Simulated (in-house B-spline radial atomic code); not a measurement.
# Ts¹⁰⁵⁺: ionisation energy by several methods

Wanted: one ionisation energy, Ts¹⁰⁵⁺ to configuration [Ne] 3s1, up the ladder of functionals.

The numbers are computed with in-house B-spline radial atomic code version 1 (scalar-relativistic (X2C), several functionals, spin-polarised; spherical all-electron atom at the radial basis limit), except any that are marked as measured or tabulated.

## (1) Starting point

* element: tennessine (Z = 117)
* charge: +105
* electrons: 12
* configuration: [Ne] 3s2
* nucleus: Fermi, rms radius 6.129 fm

Outer shells as boxes (Hund's rule):

[Ne] 3s2
```
[Ne] core
3s [↑↓]
```

Where spins are not typed, each open shell is filled with up spins first.

The configuration is taken from the isoelectronic series, and need not be the lowest at this charge.

## (2) LDA (PW92)

Settings of the run:

```ini
Z = 117
electrons = 12.0
configuration = [Ne] 3s2
hamiltonian = x2c
method = lda,pw
spin_polarised = True
nucleus = fermi
rms_radius = 6.128898200322215
mass_number = 294
atomic_mass = 294.21084
speed_of_light = 137.035999084
```

Main fields of the result record, rounded:

```text
{
  "status": "converged",
  "scf [iteration, energy, orbital gradient]": [
    [1, -34408.5641632, 16.8],
    [2, -34453.3978107, 0.743],
    [3, -34453.4702762, 0.355],
    [4, -34453.4867587, 0.169],
    [5, -34453.4915976, 0.00774],
    [6, -34453.4916081, 4.84e-06],
    [7, -34453.4916081, 9.51e-09]
  ],
  "energy [hartree]": {"total": -34453.4916081, "kinetic": 59209.1027303, "nuclear": -95287.6607715, "coulomb": 1929.02021355, "xc": -303.953780483},
  "orbitals [hartree, bohr; up spins, the down spins are equal]": [
    ["name", "occ", "eps", "<r>", "<r^2>", "<1/r>", "r_max"],
    ["1s up", 1.0, -8388.514, 0.0078943, 9.7003e-05, 270.55, 0.0034709],
    ["2s up", 1.0, -2093.1517, 0.036087, 0.0016206, 69.723, 0.030839],
    ["2p up", 3.0, -1665.3578, 0.037258, 0.0017279, 35.709, 0.02829],
    ["3s up", 1.0, -834.89662, 0.092758, 0.010014, 24.544, 0.08842]
  ],
  "sum_r [bohr^k]": {"-1": 943.8905, "1": 0.4970282, "2": 0.03383139},
  "radius_at_0.001 [bohr]": 0.3032,
  "radius_enclosing [bohr]": {"0.5": 0.03319, "0.9": 0.0879, "0.99": 0.1481},
  "slater [hartree]": {
    "F0(2p up,2p up)": 24.567,
    "F2(2p up,2p up)": 11.201,
    "F0(2p up,2p down)": 24.567,
    "F2(2p up,2p down)": 11.201,
    "F0(2p up,3s up)": 12.761,
    "G1(2p up,3s up)": 1.4757,
    "F0(2p up,3s down)": 12.761,
    "F0(2p down,2p down)": 24.567,
    "F2(2p down,2p down)": 11.201,
    "F0(2p down,3s up)": 12.761,
    "F0(2p down,3s down)": 12.761,
    "G1(2p down,3s down)": 1.4757,
    "F0(3s up,3s up)": 9.7697,
    "F0(3s up,3s down)": 9.7697,
    "F0(3s down,3s down)": 9.7697
  },
  "ionisation_energy [hartree]": 838.93326
}
```

Wall time 0.12 s (1 thread, shared host).

The run also solves the next ion with the same method; the record keeps the difference, ionisation_energy. radius_at_0.001 is where the density falls to 0.001 electrons per bohr³.

Radial density 4πr²n(r) and radial functions P(r) = rR(r):

| r (bohr) | 4πr²n | 2p down | 3s down |
| --- | --- | --- | --- |
| 0.000726 | 125.5 | 0.1234 | 1.7329 |
| 0.00100 | 153.2 | 0.1812 | 1.8920 |
| 0.00138 | 181.4 | 0.2679 | 2.0209 |
| 0.00190 | 206.3 | 0.3966 | 2.0911 |
| 0.00262 | 223.0 | 0.5889 | 2.0653 |
| 0.00362 | 225.1 | 0.8740 | 1.8904 |
| 0.00499 | 208.6 | 1.2817 | 1.5107 |
| 0.00687 | 176.8 | 1.8438 | 0.8796 |
| 0.00948 | 144.6 | 2.5807 | -0.0147 |
| 0.0131 | 137.2 | 3.4515 | -1.0689 |
| 0.0180 | 167.0 | 4.2920 | -1.9763 |
| 0.0248 | 205.5 | 4.8490 | -2.2860 |
| 0.0343 | 193.3 | 4.7635 | -1.4711 |
| 0.0472 | 121.8 | 3.8539 | 0.4924 |
| 0.0651 | 58.58 | 2.3728 | 2.7238 |
| 0.0898 | 33.91 | 1.0004 | 3.6499 |
| 0.124 | 14.48 | 0.2482 | 2.6513 |
| 0.171 | 2.138 | 0.0299 | 1.0325 |
| 0.235 | 0.07184 | 0.0014 | 0.1895 |
| 0.325 | 0.0002865 | 0.0000 | 0.0120 |

On the record's full grid the radial density has clear maxima near r = 0.0031, 0.029 bohr.

## (3) TPSSh, a global hybrid

The settings differ from step 2 so:

```diff
@@ -4,3 +4,3 @@
 hamiltonian = x2c
-method = lda,pw
+method = tpssh
 spin_polarised = True
```

Result record:

```text
{
  "status": "converged",
  "iterations": 9,
  "energy [hartree]": {"total": -34482.0115978, "kinetic": 59305.6835904, "nuclear": -95385.088888, "coulomb": 1930.14939544, "exact_exchange": -32.1348730826, "xc": -300.620822536},
  "orbitals [hartree, bohr; up spins, the down spins are equal]": [
    ["name", "occ", "eps", "<r>"],
    ["1s up", 1.0, -8403.9233, 0.0078832],
    ["2s up", 1.0, -2097.5306, 0.036047],
    ["2p up", 3.0, -1667.2739, 0.037247],
    ["3s up", 1.0, -835.65942, 0.09274]
  ],
  "sum_r [bohr^k]": {"-1": 945.0153, "1": 0.496821, "2": 0.03380683},
  "ionisation_energy [hartree]": 839.20678
}
```

It took 0.3 s on 1 thread, shared host.

Meta-GGA runs start from a PBE run whose iterations are not counted.

## (4) OLYP, a GGA

The settings differ from step 3 so:

```diff
@@ -4,3 +4,3 @@
 hamiltonian = x2c
-method = tpssh
+method = optx,lyp
 spin_polarised = True
```

Result record:

```text
{
  "status": "converged",
  "iterations": 7,
  "energy [hartree]": {"total": -34486.5101371, "kinetic": 59338.5755255, "nuclear": -95418.0578854, "coulomb": 1930.30096317, "xc": -337.328740299},
  "orbitals [hartree, bohr; up spins, the down spins are equal]": [
    ["name", "occ", "eps", "<r>"],
    ["1s up", 1.0, -8395.2671, 0.0078851],
    ["2s up", 1.0, -2095.7068, 0.036048],
    ["2p up", 3.0, -1666.3368, 0.037244],
    ["3s up", 1.0, -835.28976, 0.092719]
  ],
  "sum_r [bohr^k]": {"-1": 945.4388, "1": 0.4967664, "2": 0.03379877},
  "ionisation_energy [hartree]": 839.20529
}
```

Wall time 0.12 s (1 thread, shared host).

## (5) exchange-only LDA

The settings differ from step 4 so:

```diff
@@ -4,3 +4,3 @@
 hamiltonian = x2c
-method = optx,lyp
+method = lda,
 spin_polarised = True
```

Result record:

```text
{
  "status": "converged",
  "iterations": 7,
  "energy [hartree]": {"total": -34451.5768147, "kinetic": 59208.4146147, "nuclear": -95286.9533096, "coulomb": 1928.99798046, "xc": -302.036100385},
  "orbitals [hartree, bohr; up spins, the down spins are equal]": [
    ["name", "occ", "eps", "<r>"],
    ["1s up", 1.0, -8388.3119, 0.0078943],
    ["2s up", 1.0, -2092.9821, 0.036087],
    ["2p up", 3.0, -1665.191, 0.037259],
    ["3s up", 1.0, -834.76198, 0.092761]
  ],
  "sum_r [bohr^k]": {"-1": 943.8835, "1": 0.4970364, "2": 0.03383279},
  "ionisation_energy [hartree]": 838.774725
}
```

It took 0.11 s on 1 thread, shared host.

## (6) CAM-B3LYP, a range-separated hybrid

The settings differ from step 5 so:

```diff
@@ -4,3 +4,3 @@
 hamiltonian = x2c
-method = lda,
+method = camb3lyp
 spin_polarised = True
```

Result record:

```text
{
  "status": "converged",
  "iterations": 7,
  "energy [hartree]": {"total": -34484.6933565, "kinetic": 59321.4658349, "nuclear": -95400.9185094, "coulomb": 1930.23406625, "exact_exchange": -62.0890727816, "xc": -273.385675424},
  "orbitals [hartree, bohr; up spins, the down spins are equal]": [
    ["name", "occ", "eps", "<r>"],
    ["1s up", 1.0, -8407.0682, 0.0078824],
    ["2s up", 1.0, -2098.6654, 0.036044],
    ["2p up", 3.0, -1668.1854, 0.037246],
    ["3s up", 1.0, -836.18044, 0.092732]
  ],
  "sum_r [bohr^k]": {"-1": 945.2136, "1": 0.496795, "2": 0.03380229},
  "ionisation_energy [hartree]": 839.371761
}
```

Wall time 0.25 s (1 thread, shared host).

## (7) PBEsol, a GGA

The settings differ from step 6 so:

```diff
@@ -4,3 +4,3 @@
 hamiltonian = x2c
-method = camb3lyp
+method = pbesol
 spin_polarised = True
```

Result record:

```text
{
  "status": "converged",
  "iterations": 7,
  "energy [hartree]": {"total": -34472.8725916, "kinetic": 59290.1916449, "nuclear": -95369.265085, "coulomb": 1929.743646, "xc": -323.542797531},
  "orbitals [hartree, bohr; up spins, the down spins are equal]": [
    ["name", "occ", "eps", "<r>"],
    ["1s up", 1.0, -8393.2652, 0.0078879],
    ["2s up", 1.0, -2094.3626, 0.036065],
    ["2p up", 3.0, -1665.565, 0.037253],
    ["3s up", 1.0, -835.1177, 0.092736]
  ],
  "sum_r [bohr^k]": {"-1": 944.8597, "1": 0.4968974, "2": 0.03381494},
  "ionisation_energy [hartree]": 839.17802
}
```

Run time: 0.12 s. Hardware: 1 thread, shared host.

## (8) B97-1, a global hybrid

The settings differ from step 7 so:

```diff
@@ -4,3 +4,3 @@
 hamiltonian = x2c
-method = pbesol
+method = b97_1
 spin_polarised = True
```

Result record:

```text
{
  "status": "converged",
  "iterations": 7,
  "energy [hartree]": {"total": -34482.8452606, "kinetic": 59318.6908618, "nuclear": -95398.0158528, "coulomb": 1930.09131318, "exact_exchange": -67.4857272157, "xc": -266.125855479},
  "orbitals [hartree, bohr; up spins, the down spins are equal]": [
    ["name", "occ", "eps", "<r>"],
    ["1s up", 1.0, -8406.8072, 0.0078826],
    ["2s up", 1.0, -2098.8143, 0.036044],
    ["2p up", 3.0, -1668.1749, 0.037248],
    ["3s up", 1.0, -836.01114, 0.092746]
  ],
  "sum_r [bohr^k]": {"-1": 945.1973, "1": 0.4968326, "2": 0.03380787},
  "ionisation_energy [hartree]": 839.242819
}
```

Run time: 0.18 s. Hardware: 1 thread, shared host.

## (9) The ladder

| method | rung | total energy (hartree) | ΔSCF (eV) | −ε highest (eV) |
| --- | --- | --- | --- | --- |
| LDA (PW92) | LDA | -34453.4916 | 22828.5 | 22718.7 (3s up) |
| exchange-only LDA | LDA | -34451.5768 | 22824.2 | 22715.0 (3s up) |
| OLYP | GGA | -34486.5101 | 22835.9 | 22729.4 (3s up) |
| PBEsol | GGA | -34472.8726 | 22835.2 | 22724.7 (3s up) |
| TPSSh | global hybrid | -34482.0116 | 22836.0 | 22739.5 (3s up) |
| B97-1 | global hybrid | -34482.8453 | 22837.0 | 22749.0 (3s up) |
| CAM-B3LYP | range-separated hybrid | -34484.6934 | 22840.5 | 22753.6 (3s up) |

What this shows: For the ionisation energy the methods span 16.2 eV, from exchange-only LDA (22824.2 eV) to CAM-B3LYP (22840.5 eV), which is 0.071 % of the mean. No tabulated value is at hand. Relativistic terms that a run leaves out are large in so heavy an atom.

What each method cost (CPU seconds, one thread, shared host; runs marked * also made radial tables):

| method | CPU time |
| --- | --- |
| exchange-only LDA | 0.11 s |
| LDA (PW92)* | 0.12 s |
| OLYP | 0.12 s |
| PBEsol | 0.12 s |
| B97-1 | 0.18 s |
| CAM-B3LYP | 0.25 s |
| TPSSh | 0.3 s |
